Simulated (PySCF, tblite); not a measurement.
# C4H14GaNSi2: geometry, infrared bands and NMR shifts

Wanted: the infrared bands and NMR shifts of C4H14GaNSi2 (`C[CH](C)[GaH2-][N+]#C[SiH2][SiH3]`), by calculation.

Computed with tblite 0.8.0 and PySCF 2.14.0, with density-fitted response routines of our own, on a single molecule in the gas phase. Atoms count from 0, in the outputs and in this text.

**1. The starting structure**

22 atoms, charge 0, multiplicity 1; geometry from: force field or distance geometry start.

Bonds of the start (Å): C0–C1 1.54, C1–C2 1.54, C1–Ga3 2.01, Ga3–N4 1.87, N4–C5 1.15, C5–Si6 1.82, Si6–Si7 2.24, C0–H8 1.11, C0–H9 1.10, C0–H10 1.12, C1–H11 1.11, C2–H12 1.10, C2–H13 1.12, C2–H14 1.12, Ga3–H15 1.59, Ga3–H16 1.61, Si6–H17 1.46, Si6–H18 1.47, Si7–H19 1.47, Si7–H20 1.46, Si7–H21 1.47.

**2. Optimising the geometry with GFN2-xTB**

What the job is given:

```
{"job": {"kind": "relax", "xc": "GFN2-xTB", "basis": "xTB"}, "charge": 0, "multiplicity": 1}
C     -2.316900    -0.812200     0.869100
C     -2.383400     0.550300     0.156200
C     -1.755400     1.637200     1.040500
Ga    -1.417100     0.453500    -1.608300
N      0.371900     0.013400    -1.281700
C      1.472600    -0.253000    -1.078400
Si     3.207600    -0.669000    -0.729900
Si     3.470000    -0.876800     1.485700
H     -2.786400    -1.591100     0.230400
H     -1.278000    -1.100700     1.085600
H     -2.889700    -0.766900     1.825900
H     -3.442600     0.799800    -0.043300
H     -0.702800     1.418200     1.262900
H     -1.823900     2.618900     0.513600
H     -2.320800     1.729400     1.999200
H     -1.508300     1.873400    -2.328500
H     -2.091500    -0.688700    -2.512500
H      4.082300     0.392300    -1.224600
H      3.547400    -1.938700    -1.378300
H      2.583600    -1.945000     1.981200
H      4.858900    -1.215700     1.786400
H      3.112000     0.391000     2.135800
```

Launch:

```
> OMP_NUM_THREADS=1 python probes_run.py task.json out
```

This one command runs all jobs of the session in turn.

The log of the run:

```text
step      E/eV     max force
  0    -631.07522    1.796
  1    -631.22144    1.387
  2    -631.32484    2.345
  3    -631.33818    2.652
  4    -631.39758    0.688
  5    -631.42349    0.459
  6    -631.45317    0.864
  7    -631.48549    0.719
  8    -631.51588    0.482
  9    -631.54133    0.454
 10    -631.55754    0.354
 11    -631.56551    0.263
 12    -631.57075    0.160
 13    -631.57412    0.128
 14    -631.57584    0.100
 15    -631.57726    0.127
 16    -631.57878    0.102
 17    -631.58016    0.084
 18    -631.58106    0.063
 19    -631.58165    0.070
 20    -631.58224    0.066
 21    -631.58299    0.086
 22    -631.58387    0.092
 23    -631.58479    0.083
 24    -631.58565    0.084
 25    -631.58632    0.053
 26    -631.58674    0.052
 27    -631.58702    0.036
 28    -631.58727    0.040
 29    -631.58749    0.035
 30    -631.58767    0.026
 31    -631.58782    0.027
 32    -631.58797    0.034
 33    -631.58813    0.036
 34    -631.58827    0.028
 35    -631.58837    0.023
 36    -631.58846    0.025
 37    -631.58858    0.033
 38    -631.58873    0.030
 39    -631.58889    0.031
 40    -631.58901    0.029
 41    -631.58913    0.027
 42    -631.58924    0.031
 43    -631.58934    0.024
 44    -631.58940    0.017
 45    -631.58944    0.016
 46    -631.58949    0.019
 47    -631.58956    0.026
 48    -631.58966    0.033
 49    -631.58976    0.027
 50    -631.58983    0.018
 51    -631.58989    0.021
 52    -631.58995    0.022
 53    -631.59003    0.027
 54    -631.59013    0.022
 55    -631.59021    0.021
 56    -631.59030    0.024
 57    -631.59042    0.028
 58    -631.59058    0.035
 59    -631.59076    0.032
 60    -631.59094    0.033
 61    -631.59112    0.030
 62    -631.59134    0.049
 63    -631.59168    0.069
 64    -631.59223    0.075
 65    -631.59298    0.066
 66    -631.59373    0.063
 67    -631.59440    0.058
 68    -631.59513    0.075
 69    -631.59598    0.080
 70    -631.59705    0.070
 71    -631.59843    0.088
 72    -631.60013    0.095
 73    -631.60198    0.123
 74    -631.60367    0.110
 75    -631.60371    0.141
 76    -631.60527    0.125
 77    -631.60654    0.073
 78    -631.60773    0.065
 79    -631.61439    0.177
 80    -631.61671    0.155
 81    -631.61764    0.092
 82    -631.61832    0.060
 83    -631.61884    0.052
 84    -631.61969    0.075
 85    -631.62056    0.062
 86    -631.62158    0.054
 87    -631.62255    0.049
 88    -631.62298    0.046
 89    -631.62336    0.039
 90    -631.62384    0.040
 91    -631.62440    0.053
 92    -631.62525    0.065
 93    -631.62649    0.079
 94    -631.62814    0.084
 95    -631.62991    0.076
 96    -631.63128    0.081
 97    -631.63216    0.086
 98    -631.63282    0.069
 99    -631.63343    0.042
100    -631.63407    0.059
101    -631.63462    0.069
102    -631.63499    0.036
103    -631.63520    0.031
104    -631.63535    0.039
105    -631.63551    0.030
106    -631.63575    0.081
107    -631.63597    0.051
108    -631.63617    0.034
109    -631.63630    0.021
110    -631.63636    0.019
111    -631.63648    0.023
112    -631.63659    0.023
113    -631.63671    0.020
114    -631.63678    0.017
115    -631.63683    0.014
116    -631.63687    0.015
117    -631.63692    0.015
118    -631.63699    0.019
119    -631.63709    0.028
120    -631.63726    0.035
121    -631.63750    0.034
122    -631.63773    0.027
123    -631.63789    0.022
124    -631.63801    0.023
125    -631.63814    0.026
126    -631.63829    0.032
127    -631.63848    0.039
128    -631.63869    0.036
129    -631.63892    0.034
130    -631.63920    0.039
131    -631.63948    0.031
132    -631.63967    0.028
133    -631.63979    0.022
134    -631.63988    0.022
135    -631.63998    0.026
136    -631.64007    0.025
137    -631.64013    0.017
138    -631.64016    0.010
```

Step by step: (not every step is listed)

| step | energy from step 0 (eV) | largest force (eV/Å) |
| --- | --- | --- |
| 0 | 0.0000 | 1.7956 |
| 1 | -0.1462 | 1.3873 |
| 2 | -0.2496 | 2.3445 |
| 3 | -0.2630 | 2.6523 |
| 4 | -0.3224 | 0.6878 |
| 5 | -0.3483 | 0.4592 |
| 6 | -0.3780 | 0.8643 |
| 7 | -0.4103 | 0.7188 |
| 8 | -0.4407 | 0.4817 |
| 20 | -0.5070 | 0.0662 |
| 32 | -0.5128 | 0.0337 |
| 44 | -0.5142 | 0.0168 |
| 56 | -0.5151 | 0.0239 |
| 68 | -0.5199 | 0.0747 |
| 80 | -0.5415 | 0.1549 |
| 92 | -0.5500 | 0.0654 |
| 104 | -0.5601 | 0.0387 |
| 116 | -0.5617 | 0.0147 |
| 128 | -0.5635 | 0.0359 |
| 133 | -0.5646 | 0.0224 |
| 134 | -0.5647 | 0.0220 |
| 135 | -0.5648 | 0.0260 |
| 136 | -0.5649 | 0.0253 |
| 137 | -0.5649 | 0.0167 |
| 138 | -0.5649 | 0.0097 |

Close pairs (by a distance rule), those that changed most:

| bond | before (Å) | after (Å) | change (Å) |
| --- | --- | --- | --- |
| Ga3–N4 | 1.871 | 1.965 | +0.094 |
| Si6–Si7 | 2.241 | 2.326 | +0.085 |
| Ga3–H16 | 1.605 | 1.546 | -0.060 |
| C5–Si6 | 1.818 | 1.876 | +0.059 |
| Ga3–H15 | 1.595 | 1.547 | -0.048 |
| C1–Ga3 | 2.014 | 2.055 | +0.041 |
| C2–H14 | 1.117 | 1.092 | -0.025 |
| C2–H13 | 1.116 | 1.092 | -0.024 |

The end geometry stands in the next job.

**3. Infrared spectrum with GFN2-xTB**

What the job is given:

```
{"job": {"kind": "ir", "xc": "GFN2-xTB", "basis": "xTB"}, "charge": 0, "multiplicity": 1}
C     -1.709093    -0.950586     0.828873
C     -1.990692     0.447956     0.276519
C     -1.148896     1.504034     0.995126
Ga    -1.730881     0.530671    -1.759948
N      0.185161     0.097410    -1.822328
C      1.232521    -0.171416    -1.419449
Si     2.867048    -0.602269    -0.604854
Si     2.537009    -0.679538     1.696549
H     -2.323179    -1.690871     0.311357
H     -0.658943    -1.217546     0.681625
H     -1.925464    -1.008818     1.898142
H     -3.047968     0.674532     0.494270
H     -0.082569     1.305354     0.856616
H     -1.364025     2.496158     0.592388
H     -1.354154     1.515926     2.067891
H     -1.669329     1.910160    -2.456284
H     -2.249057    -0.630066    -2.639158
H      3.740942     0.451208    -1.126338
H      3.210208    -1.856255    -1.279518
H      1.560402    -1.706888     2.057210
H      3.816897    -1.015201     2.325959
H      2.093653     0.615430     2.212145
```

The log of the run:

```text
mode    cm-1     km/mol
  1     -35.7      0.00
  2     -14.7      0.96
  3      38.9      1.27
  4      55.4      0.01
  5      72.4      0.35
  6     106.9      0.02
  7     130.4      0.69
  8     148.1      3.75
  9     205.4      2.57
 10     207.0      0.15
 11     222.0      9.03
 12     227.0      0.48
 13     237.6      3.89
 14     285.9      8.15
 15     340.8     40.61
 16     372.3      7.86
 17     399.2    133.78
 18     433.8     72.83
 19     461.6      5.90
 20     465.5      8.67
 21     469.6      5.04
 22     483.6     10.36
 23     556.3    314.23
 24     586.5     26.79
 25     619.1     56.64
 26     657.5    430.07
 27     716.6    384.84
 28     756.7    516.45
 29     787.9     14.49
 30     796.5    131.86
 31     800.0    213.42
 32     908.7      9.25
 33     932.1      3.03
 34     982.1     75.83
 35     984.4      1.87
 36    1114.8      0.25
 37    1154.0      8.81
 38    1223.0     90.32
 39    1296.2      0.08
 40    1400.3      0.19
 41    1410.4      0.21
 42    1485.7      0.33
 43    1494.8      1.08
 44    1503.6      1.84
 45    1507.6      1.51
 46    1674.4    108.59
 47    1761.1    497.16
 48    2235.3    184.06
 49    2243.7    120.83
 50    2248.7    271.85
 51    2255.2     12.66
 52    2271.6    233.27
 53    2275.8    491.95
 54    2823.0     59.84
 55    2944.6      1.31
 56    2949.3    152.11
 57    2960.3      1.61
 58    2966.7    110.72
 59    2974.6     17.83
 60    2975.6     25.16
```

Which atoms move in the most intense modes:

| cm⁻¹ | km/mol | atoms |
| --- | --- | --- |
| 556 | 314.2 | H15 36 %, H16 35 % |
| 658 | 430.1 | H18 26 %, H17 26 %, Si6 24 % |
| 717 | 384.8 | H15 49 %, H16 48 % |
| 757 | 516.5 | H21 20 %, H19 20 %, H17 20 %, H18 20 % |
| 1761 | 497.2 | H16 52 %, H15 46 % |
| 2249 | 271.9 | H20 96 % |
| 2272 | 233.3 | H21 39 %, H19 38 %, H18 10 % |
| 2276 | 491.9 | H19 44 %, H21 42 % |

**4. NMR shieldings: PBE0/pcSseg-1**

The job, as its differences from that of step 3:

```diff
@@ -1,2 +1,2 @@
-{"job": {"kind": "ir", "xc": "GFN2-xTB", "basis": "xTB"}, "charge": 0, "multiplicity": 1}
+{"job": {"kind": "nmr", "xc": "PBE0", "basis": "pcSseg-1"}, "charge": 0, "multiplicity": 1}
 C     -1.709093    -0.950586     0.828873
```

Method: GIAO PBE0/pcSseg-1 NMR shielding, non-relativistic, gas phase.

The log of the run:

```text
coarse grid: 80688 points
cycle   1  E = -2718.2633874127  dE = -1.973e-01  |g| = 1.027e+00  |ddm| = 4.152e+00
cycle   2  E = -2718.1039433875  dE =  1.594e-01  |g| = 1.347e+00  |ddm| = 1.424e+00
cycle   3  E = -2718.3594479994  dE = -2.555e-01  |g| = 3.709e-01  |ddm| = 9.987e-01
cycle   4  E = -2718.3868790193  dE = -2.743e-02  |g| = 1.015e-01  |ddm| = 2.382e-01
cycle   5  E = -2718.3886509694  dE = -1.772e-03  |g| = 2.535e-02  |ddm| = 8.031e-02
cycle   6  E = -2718.3888157544  dE = -1.648e-04  |g| = 5.722e-03  |ddm| = 2.619e-02
cycle   7  E = -2718.3888222909  dE = -6.536e-06  |g| = 1.262e-03  |ddm| = 6.090e-03
final grid: 168176 points
cycle   8  E = -2718.3888575041  dE =  1.160e-07  |g| = 1.734e-03  |ddm| = 4.085e-03
cycle   9  E = -2718.3888557388  dE =  1.765e-06  |g| = 3.388e-03  |ddm| = 3.792e-03
cycle  10  E = -2718.3888581121  dE = -2.373e-06  |g| = 6.277e-04  |ddm| = 2.269e-03
cycle  11  E = -2718.3888581925  dE = -8.039e-08  |g| = 8.575e-05  |ddm| = 4.170e-04
cycle  12  E = -2718.3888581941  dE = -1.554e-09  |g| = 8.143e-06  |ddm| = 7.786e-05
cycle  13  E = -2718.3888581941  dE = -2.228e-11  |g| = 5.114e-06  |ddm| = 1.466e-05
converged SCF energy = -2718.3888581941

GIAO shielding tensors (ppm)
atom      isotropic    diamagn.    paramagn.     s11        s22        s33       span
  0 C      162.153     250.478     -88.326    147.521    154.378    184.559     37.037
  1 C      166.557     251.096     -84.539    163.893    164.498    171.280      7.387
  2 C      162.134     250.462     -88.328    147.442    154.384    184.577     37.135
  3 Ga    1490.212    2638.666   -1148.453   1440.293   1451.071   1579.273    138.980
  4 N      -38.431     338.242    -376.673   -214.228   -206.930    305.865    520.092
  5 C       49.983     272.432    -222.449    -59.965    -55.279    265.194    325.159
  6 Si     449.089     880.962    -431.872    423.073    453.569    470.626     47.553
  7 Si     463.111     880.752    -417.641    458.684    461.808    468.841     10.157
  8 H       29.922      31.859      -1.937     25.077     27.831     36.860     11.783
  9 H       30.971      36.389      -5.418     26.606     30.268     36.040      9.434
 10 H       30.367      32.165      -1.798     26.482     27.553     37.065     10.583
 11 H       30.552      31.974      -1.422     26.631     28.068     36.956     10.325
 12 H       30.974      36.365      -5.392     26.604     30.261     36.056      9.452
 13 H       29.924      31.837      -1.914     25.073     27.854     36.844     11.771
 14 H       30.368      32.144      -1.776     26.468     27.556     37.079     10.611
 15 H       27.807      29.566      -1.759     21.493     23.104     38.823     17.331
 16 H       27.811      29.571      -1.760     21.476     23.106     38.852     17.376
 17 H       27.304      27.700      -0.397     23.399     25.544     32.969      9.570
 18 H       27.305      27.728      -0.423     23.404     25.542     32.969      9.564
 19 H       27.659      30.288      -2.629     23.850     27.047     32.079      8.229
 20 H       28.002      27.856       0.146     24.247     25.222     34.538     10.291
 21 H       27.659      30.267      -2.608     23.852     27.045     32.078      8.226
```

Run time: 80 s. Hardware: 1 thread of Arm Neoverse V1, shared host; peak memory 1.1 GiB.

Shifts follow as δ = σ(reference) − σ, with reference shieldings (ppm) from runs at the same level and on the same kind of geometry: 1H TMS 31.72, 13C TMS 186.9, 29Si TMS 349.2, 15N NH3 267.7. The references are single molecules in the gas phase, so shifts against H2O, NH3, PH3, H3PO4 or CFCl3 are not on the usual liquid scales and can be off by tens of ppm. Atoms listed in one row are averaged.

| atoms | environment | σ (ppm) | δ (ppm) |
| --- | --- | --- | --- |
| C5 | nitrilium-type carbon | 50.0 | 136.9 |
| C0, C2 | methyl carbon | 162.1 | 24.8 |
| C1 | sp3 CH bonded to Ga | 166.6 | 20.4 |
| H17, H18 | hydrogen on a silicon bonded to C, Si | 27.30 | 4.41 |
| H19, H20, H21 | hydrogen on a silicon bonded to Si | 27.77 | 3.94 |
| H15, H16 | hydrogen on a Ga bonded to C, N | 27.81 | 3.91 |
| H8, H9, H10, H12, H13, H14 | hydrogen on a methyl carbon | 30.42 | 1.30 |
| H11 | hydrogen on an sp3 CH bonded to Ga | 30.55 | 1.17 |
| Ga3 | Ga bonded to C, N, 2 H | 1490 | – |
| N4 | donor nitrogen of a Lewis adduct | -38.4 | 306.2 |
| Si6 | silicon bonded to C, Si, 2 H | 449.1 | -99.9 |
| Si7 | silicon bonded to Si, 3 H | 463.1 | -114.0 |

Charges from the same density, by scheme (e):

| atoms | Mulliken | IAO | Hirshfeld | ESP fit |
| --- | --- | --- | --- | --- |
| C0, C2 | -0.23 | -0.40 | -0.13 | -0.43 |
| C1 | -0.66 | -0.35 | -0.13 | 0.21 |
| Ga3 | 0.61 | 0.36 | 0.26 | 0.31 |
| N4 | -0.38 | -0.10 | -0.07 | -0.09 |
| C5 | -0.02 | -0.05 | 0.05 | 0.04 |
| Si6 | 0.41 | 0.46 | 0.32 | 0.31 |
| Si7 | 0.15 | 0.32 | 0.26 | 0.19 |

Mayer bond orders: C0–C1 1.03, C1–C2 1.03, C1–Ga3 0.75, Ga3–N4 0.29, N4–C5 2.72, C5–Si6 0.78, Si6–Si7 0.90.

**5. What came out**

| quantity | value |
| --- | --- |
| strongest single infrared mode (GFN2-xTB) | 757 cm⁻¹, 516 km/mol |
| zero-point energy (GFN2-xTB) | 95.2 kcal/mol |
| 13C shifts against TMS (PBE0/pcSseg-1, means over atoms taken as alike) | 136.9, 24.8, 20.4 ppm |
| 1H shifts against TMS (PBE0/pcSseg-1, means over atoms taken as alike) | 4.41, 3.94, 3.91, 1.30, 1.17 ppm |
| 15N shifts against NH3 (PBE0/pcSseg-1) | 306.2 ppm |
| 29Si shifts against TMS (PBE0/pcSseg-1) | -99.9, -114.0 ppm |
| shieldings of Ga (PBE0/pcSseg-1) | Ga3 1490.2 ppm |

**Reading.** Over 138 steps the energy fell by 0.565 eV; of the close pairs, Ga3–N4 changed most, 1.871 to 1.965 Å. The lowest mode is imaginary (36i cm⁻¹), so the xTB geometry is not a minimum. The strongest single mode, at 757 cm⁻¹, has its largest shares on H21, H19, H17 and H18 (the list is cut at 4 atoms). Unscaled tight-binding wavenumbers are off by several per cent, some by more. Its intensities can rank the bands wrongly. At PBE0/pcSseg-1: Shielding is most anisotropic at N4 (span 520 ppm, paramagnetic term -377 ppm). Spin-orbit coupling is left out, which matters for shieldings and couplings at and beside the heavy atoms.
